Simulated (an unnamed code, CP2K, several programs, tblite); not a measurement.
Energy against volume for an ordered 8-atom cell of AgTlTe₂ on the zincblende lattice (P-4m2), at fixed shape and fractional coordinates, computed by several methods (PBE and r2SCAN, where shown, with plane waves in the unnamed code); the cell shown is that of r2SCAN. With free coordinates or axes held, a curve is too stiff, and on another method's shape its minimum isn't the method's own volume. The symmetry is P-4m2 (No. 115, tetragonal); a = 4.734 Å, c = 12.846 Å in the conventional setting, 35.98 Å³ an atom. Around Ag lie 4 Te at 2.76–2.78 Å; around Te lie 4 Ag at 2.76 Å; around Te lie 2 Ag at 2.78 Å and 2 Tl at 2.90 Å; around Tl lie 4 Te at 2.90–3.02 Å; around Te lie 4 Tl at 3.02 Å. Simulation only: spin-unpolarised, and no claim that this is the phase found in nature. Energies count from each curve's lowest point; fits are third-order Birch-Murnaghan.

Space group P-4m2 (No. 115). a = 4.734 Å, b = 4.734 Å, c = 12.846 Å, α = 90.00°, β = 90.00°, γ = 90.00°
```json
{"atom": "Ag", "site": "2g", "symmetry": "2mm.", "x": "0.5000", "y": "0.0000", "z": "0.8897"}
{"atom": "Te", "site": "1b", "symmetry": "-4m2", "x": "0.5000", "y": "0.5000", "z": "0.0000"}
{"atom": "Te", "site": "2e", "symmetry": "2mm.", "x": "0.0000", "y": "0.0000", "z": "0.2238"}
{"atom": "Tl", "site": "2g", "symmetry": "2mm.", "x": "0.5000", "y": "0.0000", "z": "0.3543"}
{"atom": "Te", "site": "1c", "symmetry": "-4m2", "x": "0.5000", "y": "0.5000", "z": "0.5000"}
```

Question: PBE, on the shape of its own relaxed cell, gives
```
V (Å³/atom)  E (meV/atom)
     34.903         15.67
     36.017          3.88
     37.131          0.00
     38.245          2.69
     39.359         10.85
```
What equilibrium volume and bulk modulus follow?

Answer: V₀ = 37.20 Å³ an atom and B₀ = 31 GPa.

light PBE (260 eV, its own mesh), on the shape of the cell shown:

| V (Å³/atom) | E (meV/atom) |
| --- | --- |
| 33.102 | 106.76 |
| 34.542 | 40.59 |
| 35.981 | 27.05 |
| 37.420 | 0.00 |
| 38.859 | 13.40 |
| 40.298 | 6.75 |

The points scatter about a smooth fit, as a low cutoff and a light mesh can make them, so no fit is quoted.

r2SCAN, on the shape of its own relaxed cell:

| V (Å³/atom) | E (meV/atom) |
| --- | --- |
| 33.822 | 17.79 |
| 34.901 | 4.49 |
| 35.981 | 0.00 |
| 37.060 | 2.86 |
| 38.140 | 11.82 |

V₀ = 36.07 Å³ an atom and B₀ = 36 GPa.

Question: GFN1-xTB (tblite), on the shape of the cell shown, as a cluster of 32 atoms at the zone centre, gives

| V (Å³/atom) | E (meV/atom) |
| --- | --- |
| 31.663 | 130.58 |
| 33.822 | 33.82 |
| 35.981 | 0.00 |
| 38.140 | 10.35 |
| 40.298 | 52.18 |

What equilibrium volume and bulk modulus follow?

Answer: V₀ = 36.45 Å³ an atom and B₀ = 51 GPa.

Question: PBE/DZVP (CP2K), on the shape of the cell shown, gives
```
V (Å³/atom)  E (meV/atom)
     31.663        144.30
     33.822         54.34
     35.981         10.84
     38.140          0.00
     40.298         11.97
```
What equilibrium volume and bulk modulus follow?

Answer: V₀ = 37.96 Å³ an atom and B₀ = 30 GPa.

Wall time of the runs, where recorded: PBE single point in the unnamed code (11 runs, 8 atoms), 2.7 to 17 s each on 2 threads; r2SCAN single point in the unnamed code (5 runs, 8 atoms), 28 to 29 s each on 2 threads. They ran on Arm Neoverse V1. Each time covers all that its run computed. The hosts were shared, and the unnamed code was a development build.
